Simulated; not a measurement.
**TiCl2 (element-swapped structure): how the settings move a single-point run**

Question: which choices in the input matter for TiCl2 (element-swapped structure)?

Computed with an electronic-structure code (reference: DFT r2SCAN, plane waves, PAW, scalar-relativistic, collinear spin, unless a step's input says otherwise).

## Step 1: Starting point

It takes space group P4_2/mnm (No. 136, tetragonal). Conventional cell: a = 6.191 Å, b = 6.191 Å, c = 4.069 Å, α = 90.00°, β = 90.00°, γ = 90.00°. Around Ti (site symmetry mmm) lie 6 Cl at 2.66 Å. Around Cl (site symmetry m2m) lie 3 Ti at 2.66 Å.

Structure file:

```xyz
6
Lattice="6.1905 0.0000 0.0000 0.0000 6.1905 0.0000 0.0000 0.0000 4.0694" Properties=species:S:1:pos:R:3 pbc="T T T"
Ti    0.0000    0.0000    0.0000
Ti    3.0953    3.0953    2.0347
Cl    1.8819    1.8819    0.0000
Cl    4.3086    4.3086    0.0000
Cl    4.9772    1.2133    2.0347
Cl    1.2133    4.9772    2.0347
```

## Step 2: Reference

input.yaml reads:

```yaml
crystal:
  lattice:
    - [6.19052495, 0.0, 0.0]
    - [0.0, 6.19052495, 0.0]
    - [0.0, 0.0, 4.06935196]
  atoms:
    - { symbol: Ti, position: [0.0, 0.0, 0.0], spin: 1.6 }
    - { symbol: Ti, position: [0.5, 0.5, 0.5], spin: 1.6 }
    - { symbol: Cl, position: [0.304, 0.304, 0.0] }
    - { symbol: Cl, position: [0.696, 0.696, 0.0] }
    - { symbol: Cl, position: [0.804, 0.196, 0.5] }
    - { symbol: Cl, position: [0.196, 0.804, 0.5] }
kpoints:
  mp_grid: { grid: [3, 3, 5], shift: [0, 0, 0] }
magnetization:
  spin_polarized: true
scf:
  occupations: { method: fermi_dirac }
hamiltonian:
  pseudopotentials: { kind: paw }
  xc: r2scan
basis:
  ecutwfc: 500
output:
  forces: true
  stress: true
  eigenvalues: true
```

Run with:

```
dft run input.yaml --threads 1 --pin off --max-ram 2560MiB --backend cpu --events-out ev --progress --plain --runs-dir out
```

## Step 3: Changed: scf.algorithm direct_min, n_extra_bands 32, hubbard.sites [{species: Ti, l: d, u_eff: 5.0}], hubbard.double_counting amf

input.yaml: that of step 2 with these lines changed.

```diff
@@ -18,2 +18,4 @@
   occupations: { method: fermi_dirac }
+  algorithm: direct_min
+  n_extra_bands: 32
 hamiltonian:
@@ -21,2 +23,3 @@
   xc: r2scan
+  hubbard: { sites: [{ species: Ti, l: d, u_eff: 5.0 }], double_counting: amf }
 basis:
```

## Step 4: Changing settings: mp_grid.grid [2, 2, 3], n_extra_bands 32, eigensolver.kind davidson, basis.precision f64

input.yaml: that of step 2 with these lines changed.

```diff
@@ -13,3 +13,3 @@
 kpoints:
-  mp_grid: { grid: [3, 3, 5], shift: [0, 0, 0] }
+  mp_grid: { grid: [2, 2, 3], shift: [0, 0, 0] }
 magnetization:
@@ -18,2 +18,4 @@
   occupations: { method: fermi_dirac }
+  n_extra_bands: 32
+  eigensolver: { kind: davidson }
 hamiltonian:
@@ -23,2 +25,3 @@
   ecutwfc: 500
+  precision: f64
 output:
```

## Step 5: Changed: accuracy high

input.yaml: that of step 2 with these lines changed.

```diff
@@ -27 +27,2 @@
   eigenvalues: true
+accuracy: high
```

## Step 6: A run with other settings

input.yaml: that of step 2 with these lines changed.

```diff
@@ -14,2 +14,3 @@
   mp_grid: { grid: [3, 3, 5], shift: [0, 0, 0] }
+  KSPACING: 60
 magnetization:
@@ -18,2 +19,3 @@
   occupations: { method: fermi_dirac }
+  max_iter: 60
 hamiltonian:
```

(Steps that only read results are left out.)

**Question.** What will these runs give? Wanted: for each run, ending; energy change; pressure; abs. moment; force.

The runs gave:

| run | ending | energy change | pressure (GPa) | abs. moment (μB) | force (eV/Å) | cycles | time |
| --- | --- | --- | --- | --- | --- | --- | --- |
| reference | converged | 0 | -5.5 | 4.13 | 0.08 | 17 | 67 s |
| 1: scf.algorithm direct_min, n_extra_bands 32, hubbard.sites [{species: Ti, l: d, u_eff: 5.0}], hubbard.double_counting amf | converged | -827.3 meV/atom (U changed: no physical gain or loss) | -3.6 | 4.02 | 0.09 | 14 | 94 s |
| 2: mp_grid.grid [2, 2, 3], n_extra_bands 32, eigensolver.kind davidson, basis.precision f64 | converged | +1.0 meV/atom | -5.4 | 4.13 | 0.08 | 18 | 58 s |
| 3: accuracy high | converged | 0.0 meV/atom | -5.5 | 4.13 | 0.08 | 22 | 88 s |
| 4: KSPACING 60 | refused | - | - | - | - | - | 0.02 s |

Residual by cycle in the longest SCF loop of each run; runs are numbered as in the table. The quantity is the density residual dr2, in eV.

| cycle | reference | run 1 | run 2 | run 3 |
| --- | --- | --- | --- | --- |
| 1 | 12.9 | 34.2 | 12.6 | 12.9 |
| 3 | 0.832 | 0.96 | 0.863 | 0.832 |
| 5 | 0.0961 | 0.086 | 0.0908 | 0.096 |
| 7 | 0.0181 | 0.00825 | 0.0206 | 0.018 |
| 9 | 0.00139 | 0.00126 | 0.00105 | 0.00139 |
| 11 | 5.8e-5 | 9.1e-6 | 1.0e-4 | 5.8e-5 |
| 12 | 2.2e-5 | 2.3e-7 | 2.0e-5 | 2.2e-5 |
| 14 | 1.6e-6 | 8.2e-9 | 2.8e-6 | 1.6e-6 |
| 16 | 5.6e-8 | - | 1.7e-7 | 5.5e-8 |
| 18 | - | - | 1.1e-8 | 3.9e-9 |
| 20 | - | - | - | 1.3e-10 |
| 22 | - | - | - | 3.1e-12 |

What this shows: Of the converged runs whose energies compare with the reference's, «mp_grid.grid [2, 2, 3], n_extra_bands 32, eigensolver.kind davidson, basis.precision f64» moves the energy most (+1.0 meV/atom). A changed U is a change of model: its shifts are not errors of convergence. 1 of the 4 altered inputs did not end normally.

The reference has limits of its own: its magnetic state comes from one start and may not be the lowest; the structure is made up and not relaxed.

Run times: 4 of the runs behind this (inputs of 6 atoms) took 58 to 94 s of wall time each, on one thread of Intel Xeon 6975P-C (Granite Rapids). The hosts were shared, so the times are rough. The program was a development build.
